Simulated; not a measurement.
# Hf2Si3: one candidate structure, part 3 of 3

Where does Hf2Si3 go from the start given, Mg3P2 type (Pn-3m, No. 224)?

DFT PBE, scalar-relativistic, plane waves, PAW. The steps go on from the part before.

## Step 4: Full relaxation

input.yaml

```yaml
crystal:
  lattice:
    - [6.1452521364, 0.0, 0.0]
    - [0.0, 6.1452521364, 0.0]
    - [0.0, 0.0, 6.1452521364]
  atoms:
    - { symbol: Hf, position: [0.25, 0.25, 0.25] }
    - { symbol: Hf, position: [0.25, 0.75, 0.75] }
    - { symbol: Hf, position: [0.75, 0.75, 0.25] }
    - { symbol: Hf, position: [0.75, 0.25, 0.75] }
    - { symbol: Si, position: [0.0, 0.5, 0.5] }
    - { symbol: Si, position: [0.0, 0.5, 0.0] }
    - { symbol: Si, position: [0.5, 0.0, 0.5] }
    - { symbol: Si, position: [0.0, 0.0, 0.5] }
    - { symbol: Si, position: [0.5, 0.0, 0.0] }
    - { symbol: Si, position: [0.5, 0.5, 0.0] }
basis:
  ecutwfc: 420
kpoints:
  mp_grid: { grid: [6, 6, 6] }
hamiltonian:
  xc: pbe
scf:
  occupations: { method: gaussian, width: 0.1 }
output:
  forces: true
  stress: true
  eigenvalues: true
relax:
  adjacent_minimum: "off"
  f_tol: 0.01
  max_steps: 80
  cell: { stress_tol: 0.05 }
```

Started as:

```console
dft run input.yaml --threads 1 --pin off --max-ram 2560MiB --backend cpu --events-out ev --progress --plain --runs-dir out
```

Output:

```text
Warning: RAYON_NUM_THREADS=1 ignored (pool sized by the plan → 1); use --threads N
Engine: dft, x86_64-unknown-linux-gnu
Pseudopotentials: kind: paw
Pseudopotential: Hf, paw, valence charge 26, recommended cutoff 420 eV (normal), Hf.paw
Pseudopotential: Si, paw, valence charge 4, recommended cutoff 420 eV (normal), Si.paw
Functional definition: PBE
  parameter kappa = 0.804
  parameter beta = 0.06672455060314922
  exchange = pbe_x(kappa = kappa, mu = beta*pi^2/3)
  correlation = pbe_c(beta = beta)
Crystal: 10 atoms, lattice volume = 232.070 Å³
Basis set: ecut = 420 eV, 4553 PW (Γ), exchange–correlation on 90×90×90 points (8 copies of the dense FFT grid, shifted against one another)
Bands: 77, of which v1, the nominal top of the filled ones, is band 64 counted from 1 (63 counted from 0)
Symmetry: 48 space group operations
Space group: Pn-3m (ITA 224), of the structure as read, at distance tolerance 6.1e-5 Å
k-points: 20 of 216
Non-local potential: Hf, projectors of the file, l = 0: 3, l = 1: 2, l = 2: 2, l = 3: 3
Non-local potential: Si, projectors of the file, l = 0: 2, l = 1: 2, l = 2: 2
PAW form: soft (Blöchl's): semilocal exchange-correlation on the pseudo side does not see the compensation charge
PAW one-centre angular grid: Hf, 590 points (default); XC on 64 Gauss nodes
PAW one-centre angular grid: Si, 110 points (default); XC on 64 Gauss nodes
Initial density: superposition of atomic densities (neutral atoms: chi_scale 0, normalization atom), corrected by the library's trained network
Initial wavefunctions: pseudopotential atomic-orbital guess
Functional: x = pbe(κ = 0.804, μ = 0.2195149727645171), c = pbe(β = 0.06672455060314922)
SCF iter   1: F=—  HF=-66697.042941 eV  |F-HF|=—  |Δ(HF+E_count)|=         —  Δρ=3.21e-3  dr2=4.23e-2  ethr=1.77e-3  ⟨swp⟩=5.9  Hψ=5464  notcnv=0
preconditioner: auto → LDOS  [metal: Δε(μ)=0.026 eV  Ē_g=10.301 eV  σ=0.100 eV  W_gap=0.14  n_scr=56 (ndim 8)  ℏωp=23.9 eV  f_vac=0.017  D(μ)=6.33/eV (n_scr^D=32)  β→1.0]
SCF iter   2: F=—  HF=-66697.032978 eV  |F-HF|=—  |Δ(HF+E_count)|=   9.96e-3  Δρ=8.21e-4  dr2=9.64e-4  ethr=3.31e-5  ⟨swp⟩=2.0  Hψ=2182  notcnv=0  defer=1
SCF iter   3: F=—  HF=-66697.033577 eV  |F-HF|=—  |Δ(HF+E_count)|=   6.00e-4  Δρ=2.94e-4  dr2=3.11e-4  ethr=7.53e-7  ⟨swp⟩=2.0  Hψ=2729  notcnv=0  defer=1
SCF iter   4: F=—  HF=-66697.033456 eV  |F-HF|=—  |Δ(HF+E_count)|=   1.21e-4  Δρ=1.73e-4  dr2=4.92e-5  ethr=2.43e-7  ⟨swp⟩=2.0  Hψ=2743  notcnv=0  defer=1
SCF iter   5: F=—  HF=-66697.033296 eV  |F-HF|=—  |Δ(HF+E_count)|=   1.60e-4  Δρ=4.11e-5  dr2=3.24e-6  ethr=3.84e-8  ⟨swp⟩=2.0  Hψ=2715  notcnv=0  defer=1
SCF iter   6: F=—  HF=-66697.033293 eV  |F-HF|=—  |Δ(HF+E_count)|=   2.91e-6  Δρ=6.99e-6  dr2=1.61e-7  ethr=2.54e-9  ⟨swp⟩=2.0  Hψ=2714  notcnv=0  defer=1
SCF iter   7: F=-66697.033293 eV  HF=-66697.033293 eV  |F-HF|=1.57e-9  |Δ(HF+E_count)|=   5.85e-8  Δρ=8.66e-7  dr2=1.92e-9  ethr=7.81e-11  ⟨swp⟩=9.0  Hψ=6308  notcnv=0
SCF 1 converged in 7 iterations: F = -66697.033293 eV  dr2 = 1.92e-9
relax step   1: F+E_penalty+E_count = -66697.03329342 eV  Δ(F+E_penalty+E_count) = +0.000e0 eV  max|allowed force component| = 1.278e-17 eV/Å  Δτ_max = 0.0000 Å  P = -0.083 GPa  Ω = 232.070 Å³  (7 SCF iters, dr2 threshold 1.00e-7 eV, accepted)
Crystal: 10 atoms, lattice volume = 231.649 Å³
Initial density: handed on by an earlier stage of this run
Initial wavefunctions: those handed on with the density
iter 1 solved again at ethr=2.33e-8 eV; its pass at ethr=3.10e-3 eV (dr2=2.98e-5 eV) is discarded
SCF iter   1: F=—  HF=-66697.033493 eV  |F-HF|=—  |Δ(HF+E_count)|=         —  Δρ=7.31e-5  dr2=1.88e-5  ethr=2.33e-8  ⟨swp⟩=2.0  Hψ=6405  notcnv=0
preconditioner: auto → LDOS  [metal: Δε(μ)=0.024 eV  Ē_g=10.329 eV  σ=0.100 eV  W_gap=0.13  n_scr=56 (ndim 8)  ℏωp=23.9 eV  f_vac=0.013  D(μ)=6.56/eV (n_scr^D=32)  β→1.0]
SCF iter   2: F=—  HF=-66697.033489 eV  |F-HF|=—  |Δ(HF+E_count)|=   3.92e-6  Δρ=2.57e-5  dr2=1.49e-6  ethr=1.47e-8  ⟨swp⟩=2.0  Hψ=2818  notcnv=0
SCF iter   3: F=—  HF=-66697.033395 eV  |F-HF|=—  |Δ(HF+E_count)|=   9.46e-5  Δρ=2.19e-5  dr2=7.84e-7  ethr=1.16e-9  ⟨swp⟩=2.0  Hψ=2842  notcnv=0
SCF iter   4: F=—  HF=-66697.033394 eV  |F-HF|=—  |Δ(HF+E_count)|=   1.22e-6  Δρ=2.52e-6  dr2=2.89e-8  ethr=6.12e-10  ⟨swp⟩=2.0  Hψ=2818  notcnv=0
SCF iter   5: F=-66697.033394 eV  HF=-66697.033394 eV  |F-HF|=1.02e-9  |Δ(HF+E_count)|=   2.21e-8  Δρ=4.99e-7  dr2=9.67e-10  ethr=1.35e-11  ⟨swp⟩=4.0  Hψ=5367  notcnv=0
SCF 2 converged in 5 iterations: F = -66697.033394 eV  dr2 = 9.67e-10
relax step   2: F+E_penalty+E_count = -66697.03339361 eV  Δ(F+E_penalty+E_count) = -1.002e-4 eV  max|allowed force component| = 9.628e-18 eV/Å  Δτ_max = 0.0000 Å  P = +0.057 GPa  Ω = 231.649 Å³  energy of the carried Pulay correction = +6.620e-5 eV  (5 SCF iters, dr2 threshold 1.72e-8 eV, accepted)
Crystal: 10 atoms, lattice volume = 231.821 Å³
iter 1 solved again at ethr=3.80e-9 eV; its pass at ethr=3.10e-3 eV (dr2=4.86e-6 eV) is discarded
SCF iter   1: F=—  HF=-66697.033398 eV  |F-HF|=—  |Δ(HF+E_count)|=         —  Δρ=2.98e-5  dr2=3.07e-6  ethr=3.80e-9  ⟨swp⟩=2.0  Hψ=6405  notcnv=0
preconditioner: auto → LDOS  [metal: Δε(μ)=0.024 eV  Ē_g=10.329 eV  σ=0.100 eV  W_gap=0.14  n_scr=56 (ndim 8)  ℏωp=23.9 eV  f_vac=0.014  D(μ)=6.56/eV (n_scr^D=32)  β→1.0]
SCF iter   2: F=—  HF=-66697.033397 eV  |F-HF|=—  |Δ(HF+E_count)|=   7.76e-7  Δρ=1.11e-5  dr2=2.77e-7  ethr=2.40e-9  ⟨swp⟩=2.0  Hψ=2818  notcnv=0
SCF iter   3: F=—  HF=-66697.033397 eV  |F-HF|=—  |Δ(HF+E_count)|=   1.56e-7  Δρ=9.71e-6  dr2=1.55e-7  ethr=2.16e-10  ⟨swp⟩=2.0  Hψ=2842  notcnv=0
SCF iter   4: F=-66697.033397 eV  HF=-66697.033397 eV  |F-HF|=8.31e-9  |Δ(HF+E_count)|=   2.50e-7  Δρ=9.60e-7  dr2=4.28e-9  ethr=6.42e-12  ⟨swp⟩=3.1  Hψ=6707  notcnv=0
SCF 3 converged in 4 iterations: F = -66697.033397 eV  dr2 = 4.28e-9
relax step   3: F+E_penalty+E_count = -66697.03339722 eV  Δ(F+E_penalty+E_count) = -3.617e-6 eV  max|allowed force component| = 9.194e-18 eV/Å  Δτ_max = 0.0000 Å  P = -0.000 GPa  Ω = 231.821 Å³  energy of the carried Pulay correction = +3.917e-5 eV  (4 SCF iters, dr2 threshold 8.21e-9 eV, accepted)
Initial wavefunctions: pseudopotential atomic-orbital guess (no wavefunctions were taken with the density)
iter 1 solved again at ethr=5.24e-8 eV; its pass at ethr=3.10e-3 eV (dr2=6.71e-5 eV) is discarded
SCF iter   1: F=—  HF=-66697.033430 eV  |F-HF|=—  |Δ(HF+E_count)|=         —  Δρ=1.76e-6  dr2=6.47e-9  ethr=5.24e-8  ⟨swp⟩=4.0  Hψ=9983  notcnv=0
eigensolver tolerance schedule: the retry pair's looser diagonalisation over-reported the residual by 10369.36 of it (diagonalisation noise at 0.21 of the residual, at the tolerance the schedule requests for it); recorded, not acted on — ethr = c·dr2/N_el stays at c = 1.0e-1
SCF iter   2: F=—  HF=-66697.033343 eV  |F-HF|=—  |Δ(HF+E_count)|=   8.71e-5  Δρ=4.93e-7  dr2=4.82e-10  ethr=5.06e-12  ⟨swp⟩=3.0  Hψ=3470  notcnv=0
SCF iter   3: F=—  HF=-66697.033343 eV  |F-HF|=—  |Δ(HF+E_count)|=  4.37e-11  Δρ=2.21e-7  dr2=9.50e-11  ethr=1.00e-12  ⟨swp⟩=7.0  Hψ=6353  notcnv=0
SCF iter   4: F=-66697.033343 eV  HF=-66697.033343 eV  |F-HF|=5.82e-11  |Δ(HF+E_count)|=  4.37e-11  Δρ=8.49e-8  dr2=2.17e-11  ethr=1.00e-12  ⟨swp⟩=4.5  Hψ=5224  notcnv=0
SCF 4 converged in 4 iterations: F = -66697.033343 eV  dr2 = 2.17e-11
relax step   4: F+E_penalty+E_count = -66697.03334280 eV  Δ(F+E_penalty+E_count) = +5.443e-5 eV  max|allowed force component| = 8.847e-18 eV/Å  Δτ_max = 0.0000 Å  P = -0.000 GPa  Ω = 231.821 Å³  stress off target by 1.45e-4 GPa  SCF on the basis re-selected at this cell (its energy is not comparable with the rows above)  (4 SCF iters)
basis re-selected at this cell: Δ(F+E_penalty+E_count) = +5.443e-5 eV, ΔP = -0.000 GPa vs the last step (what re-selecting the basis moved, of the pressure what is left beyond the Pulay correction that the steps carried, after the strain that the cell walked since its last selection, with what the two solves' SCF thresholds leave and, on support functions, any second-order correction that the steps lacked; it is no measure of the basis error at this ecutwfc). This SCF's stress stands 1.45e-4 GPa from its target on what of the cell is left free (relax.cell.stress_tol is 5.00e-2 GPa) and its largest allowed force component is 8.85e-18 eV/Å (relax.f_tol is 1.00e-2 eV/Å): within both
SCF converged after 4 iterations
Free energy (F): -66697.033343 eV
Harris-Foulkes:  -66697.033343 eV  (|F-HF|=5.82e-11)
Internal energy: -66697.000548 eV  (E = F + TS)
E sigma→0 (E₀):  -66697.016945 eV
Entropy (-TS):   -0.032795 eV (-3.279 meV/atom)
Fermi energy:    10.448413 eV
--- Per-component energies (eV) ---
  E_band       = -745.932079
  E_kinetic    = 1927.063816
  E_local      = -28260.976382  (includes V_loc(G=0)·N_el)
  E_nonlocal   = -4820.172320
  E_hartree    = 13033.050446
  E_xc         = -1526.509014
  E_vxc        = -1338.549478  (∫ρ·V_xc dr)
  E_paw        = -30784.172717  (= ΣΔE_a)
  E_vpaw       = 5680.600477  (= ΣTr[D̂ρ^β])
  E_aug_tail   = 0.000035  (compensation charges beyond the density's cutoff)
  E_ewald      = -16265.284413
  E_smearing   = -0.032795  (= −TS)
  E_closure    = -0.000000  (closes the sum)
  Σ components = -66697.033343   (vs F -66697.033343, Δ=0.00e0)
--- Forces (eV/Å), atoms counted from 1 ---
  atom   1  Hf     0.00000000    -0.00000000    -0.00000000
  atom   2  Hf    -0.00000000    -0.00000000    -0.00000000
  atom   3  Hf    -0.00000000     0.00000000     0.00000000
  atom   4  Hf     0.00000000     0.00000000    -0.00000000
  atom   5  Si     0.00000000     0.00000000    -0.00000000
  atom   6  Si     0.00000000    -0.00000000     0.00000000
  atom   7  Si    -0.00000000     0.00000000    -0.00000000
  atom   8  Si     0.00000000    -0.00000000     0.00000000
  atom   9  Si     0.00000000    -0.00000000     0.00000000
  atom  10  Si    -0.00000000     0.00000000    -0.00000000
  max |Σ_I F_I| component: 4.05e-18 eV/Å
--- Stress (GPa, compression-positive) ---
       -0.000145      -0.000000      -0.000000
       -0.000000      -0.000145      -0.000000
       -0.000000      -0.000000      -0.000145
  P = ⅓ Tr σ = -0.0001 GPa (-0.001 kbar)
--- Band table (eV; the first three rows and the last of 20) ---
  k-point 0: bands = ["-51.8842", "-51.8834", "-51.8834", "-51.8834", "-20.6188", "-20.6008", "-20.6008", "-20.6008", "-20.5799", "-20.5799", "-20.5547", "-20.5547", "-20.5547", "-20.5431", "-20.5431", "-20.5431", "-1.9006", "-1.8978", "-1.8978", "-1.8978", "-1.8891", "-1.8891", "-1.8842", "-1.8842", "-1.8842", "-1.8841", "-1.8841", "-1.8841", "-1.8597", "-1.8597", "-1.8573", "-1.8573", "-1.8573", "-1.8540", "-1.8540", "-1.8540", "-1.8458", "-1.8343", "-1.8343", "-1.8343", "-1.8330", "-1.8290", "-1.8290", "-1.8290", "0.3001", "2.9153", "2.9153", "3.7813", "3.7813", "5.4310", "5.4310", "5.4310", "5.7219", "8.0951", "8.0951", "8.0951", "8.0984", "8.0984", "8.0984", "9.4821", "10.2361", "10.2361", "10.2361", "10.6480", "10.6480", "10.6480", "10.6752", "10.6752", "10.6752", "11.3355", "11.3355", "12.6996", "12.6996", "12.6996", "12.9028", "12.9028", "12.9028"]
  k-point 1: bands = ["-51.8841", "-51.8835", "-51.8834", "-51.8834", "-20.6175", "-20.6020", "-20.6007", "-20.6007", "-20.5782", "-20.5775", "-20.5564", "-20.5542", "-20.5542", "-20.5456", "-20.5438", "-20.5438", "-1.9004", "-1.8980", "-1.8978", "-1.8978", "-1.8888", "-1.8887", "-1.8845", "-1.8845", "-1.8842", "-1.8842", "-1.8841", "-1.8841", "-1.8596", "-1.8593", "-1.8575", "-1.8572", "-1.8572", "-1.8543", "-1.8541", "-1.8541", "-1.8452", "-1.8352", "-1.8343", "-1.8343", "-1.8328", "-1.8293", "-1.8291", "-1.8291", "0.4126", "2.5947", "2.9571", "3.6975", "3.8433", "5.0205", "5.5404", "5.5404", "6.4487", "7.7637", "7.7637", "8.1623", "8.1623", "8.2144", "8.2898", "9.2457", "9.7195", "9.7195", "10.3796", "10.5256", "10.8032", "10.9417", "10.9417", "11.1661", "11.2105", "11.2105", "11.4053", "12.4809", "12.5729", "12.7600", "12.7600", "13.0130", "13.0130"]
  k-point 2: bands = ["-51.8840", "-51.8836", "-51.8834", "-51.8834", "-20.6142", "-20.6052", "-20.6005", "-20.6005", "-20.5736", "-20.5709", "-20.5610", "-20.5528", "-20.5528", "-20.5525", "-20.5453", "-20.5453", "-1.8998", "-1.8985", "-1.8978", "-1.8978", "-1.8880", "-1.8878", "-1.8855", "-1.8854", "-1.8842", "-1.8842", "-1.8841", "-1.8841", "-1.8592", "-1.8581", "-1.8581", "-1.8568", "-1.8568", "-1.8553", "-1.8545", "-1.8545", "-1.8433", "-1.8376", "-1.8343", "-1.8343", "-1.8321", "-1.8301", "-1.8292", "-1.8292", "0.7432", "1.9316", "3.0792", "3.4967", "4.0226", "4.6373", "5.8506", "5.8506", "7.1440", "7.1440", "7.4738", "8.2595", "8.2595", "8.5545", "8.8005", "8.8287", "9.2222", "9.2222", "10.0366", "10.0931", "11.2041", "11.2349", "11.3903", "11.3903", "11.6069", "11.8060", "11.8060", "12.1325", "12.2671", "12.8406", "12.8406", "13.3893", "13.3893"]
  k-point 19: bands = ["-51.8836", "-51.8836", "-51.8836", "-51.8835", "-20.6187", "-20.6034", "-20.6034", "-20.6034", "-20.5729", "-20.5729", "-20.5729", "-20.5459", "-20.5459", "-20.5459", "-20.5449", "-20.5449", "-1.9008", "-1.8980", "-1.8980", "-1.8980", "-1.8883", "-1.8883", "-1.8883", "-1.8836", "-1.8836", "-1.8836", "-1.8834", "-1.8834", "-1.8597", "-1.8597", "-1.8597", "-1.8579", "-1.8579", "-1.8532", "-1.8532", "-1.8532", "-1.8375", "-1.8375", "-1.8375", "-1.8339", "-1.8316", "-1.8316", "-1.8316", "-1.8249", "2.0259", "2.0259", "2.0259", "3.2146", "3.2146", "3.2146", "6.4087", "7.6558", "7.6675", "7.6675", "7.6675", "8.2721", "8.2721", "8.8146", "8.8146", "8.8146", "10.4654", "10.4654", "10.4654", "11.2124", "11.2379", "11.2379", "11.2539", "11.2539", "11.2539", "11.2837", "11.2837", "11.2837", "11.7556", "11.7556", "11.9359", "11.9359", "11.9359"]
--- Relaxed structure (3 steps of the walk, 3 accepted, 1 SCFs on fresh bases) ---
  F+E_penalty+E_count = -66697.03334280 eV   max|allowed force component| = 8.847e-18 eV/Å   (the final SCF, on the basis selected at the relaxed cell)
  cell:  # Å, volume = 231.8211 Å³
    - [6.143053438101861, -1.6049416203226964e-34, 8.024708101613482e-35]
    - [-3.209883240645393e-35, 6.143053438101861, 0.0]
    - [-8.024708101613482e-35, 0.0, 6.143053438101861]
  atoms:
    - { symbol: Hf, position: [0.25, 0.25, 0.25] }
    - { symbol: Hf, position: [0.25, 0.75, 0.75] }
    - { symbol: Hf, position: [0.75, 0.75, 0.25] }
    - { symbol: Hf, position: [0.75, 0.25, 0.75] }
    - { symbol: Si, position: [-2.1237987292666837e-35, 0.5, 0.5] }
    - { symbol: Si, position: [-1.4364480819376364e-35, 0.5, -1.296657028208118e-35] }
    - { symbol: Si, position: [0.5, 1.0744604107858301e-35, 0.5] }
    - { symbol: Si, position: [-1.3729414729636348e-35, 8.785846047937305e-36, 0.5] }
    - { symbol: Si, position: [0.5, 9.508138082533148e-37, 1.6088340940080268e-35] }
    - { symbol: Si, position: [0.5, 0.5, 7.926849023742783e-36] }
```

Wall time 2.1 min (1 thread of Intel Xeon Platinum 8488C (Sapphire Rapids), shared host); peak memory 0.67 GiB.

The steps of the relaxation:

| step | E - E(step 1) (eV/cell) | largest force component (eV/Å) | pressure (GPa) | volume (Å³) |
| --- | --- | --- | --- | --- |
| 1 | 0.0000 | 0.0000 | -0.08 | 232.07 |
| 2 | -0.0001 | 0.0000 | 0.06 | 231.65 |
| 3 | -0.0001 | 0.0000 | 0.00 | 231.82 |
| 4 | -0.0001 | 0.0000 | 0.00 | 231.82 |

Step 1 is the start. Step 4 repeats the geometry before it on a plane-wave basis chosen anew for that cell, so its energy need not be comparable with the rows above.

|  | before | after | change |
| --- | --- | --- | --- |
| a (Å) | 6.145 | 6.143 | 0.0 % |
| b (Å) | 6.145 | 6.143 | 0.0 % |
| c (Å) | 6.145 | 6.143 | 0.0 % |
| volume (Å³/atom) | 23.21 | 23.18 | -0.1 % |
| shortest distance (Å) | 2.661 | 2.660 | 0.0 % |
| space group (0.01 Å) | Pn-3m | Pn-3m | same |

Forces and stress were held to the start's 48 operations: a distortion of lower symmetry was not tested.

## Step 5: Changing settings: xc_grid 4, mp_grid.shift [0.5, 0.5, 0.5], accuracy medium

input.yaml, as its differences from that of step 4:

```diff
@@ -2,5 +2,5 @@
   lattice:
-    - [6.1452521364, 0.0, 0.0]
-    - [0.0, 6.1452521364, 0.0]
-    - [0.0, 0.0, 6.1452521364]
+    - [6.1430534381, 0.0, 0.0]
+    - [0.0, 6.1430534381, 0.0]
+    - [0.0, 0.0, 6.1430534381]
   atoms:
@@ -18,4 +18,5 @@
   ecutwfc: 420
+  xc_grid: 4
 kpoints:
-  mp_grid: { grid: [6, 6, 6] }
+  mp_grid: { grid: [6, 6, 6], shift: [0.5, 0.5, 0.5] }
 hamiltonian:
@@ -26,8 +27,4 @@
   forces: true
+  eigenvalues: true
   stress: true
-  eigenvalues: true
-relax:
-  adjacent_minimum: "off"
-  f_tol: 0.01
-  max_steps: 80
-  cell: { stress_tol: 0.05 }
+accuracy: medium
```

Started as:

```console
dft run input.yaml --threads 1 --pin off --max-ram 2560MiB --backend cpu --events-out ev --progress --plain --runs-dir out
```

Output, shortened:

```text
Warning: RAYON_NUM_THREADS=1 ignored (pool sized by the plan → 1); use --threads N
[...]
[... 4 set-up lines as earlier in the session ...]
[...]
Crystal: 10 atoms, lattice volume = 231.821 Å³
[...]
  atom   5  Si     0.00000000    -0.00000000    -0.00000000
  atom   6  Si     0.00000000     0.00000000    -0.00000000
  atom   7  Si     0.00000000     0.00000000     0.00000000
  atom   8  Si    -0.00000000    -0.00000000     0.00000000
[...]
--- Stress (GPa, compression-positive) ---
        0.133139      -0.000000       0.000000
        0.000000       0.133139      -0.000000
        0.000000      -0.000000       0.133139
  P = ⅓ Tr σ = 0.1331 GPa (1.331 kbar)
--- Band table (eV; the first three rows and the last of 10) ---
[...]
```

Wall time 15 s (1 thread of Intel Xeon Platinum 8488C (Sapphire Rapids), shared host); peak memory 0.78 GiB.

| run | ending | energy change | pressure (GPa) | gap (eV) | force (eV/Å) | cycles | time |
| --- | --- | --- | --- | --- | --- | --- | --- |
| step 4 | converged | 0 | 0.0 | 0.00 | 0.00 | - | 2.1 min |
| variant | converged | -3.3 meV/atom | 0.1 | 0.00 | 0.00 | 7 | 15 s |

Changing the numerical grids, k-point mesh and accuracy level moves the energy by -3.3 meV/atom.

## Step 6: Results

What follows sums up all 3 parts. Changes of volume or cell count from the first structure of part 1.

Formation energies count from the elements, computed with the same settings in runs not shown here.

```
                          quantity                                                                      value
                              cell  a = 6.143 Å, b = 6.143 Å, c = 6.143 Å, α = 90.00°, β = 90.00°, γ = 90.00°
                       space group                                                            Pn-3m (No. 224)
                            volume                                                              23.18 Å³/atom
                   gap on the mesh                                                               none (metal)
formation energy from the elements                                                             +0.328 eV/atom
```

In words: The space group stayed Pn-3m, and from the first guess the volume went from 19.23 to 23.18 Å³/atom. The formation energy of +0.33 eV/atom is positive, so the elements lie lower than this structure; another structure of the compound can lie lower. The runs treat Hf without spin-orbit coupling.
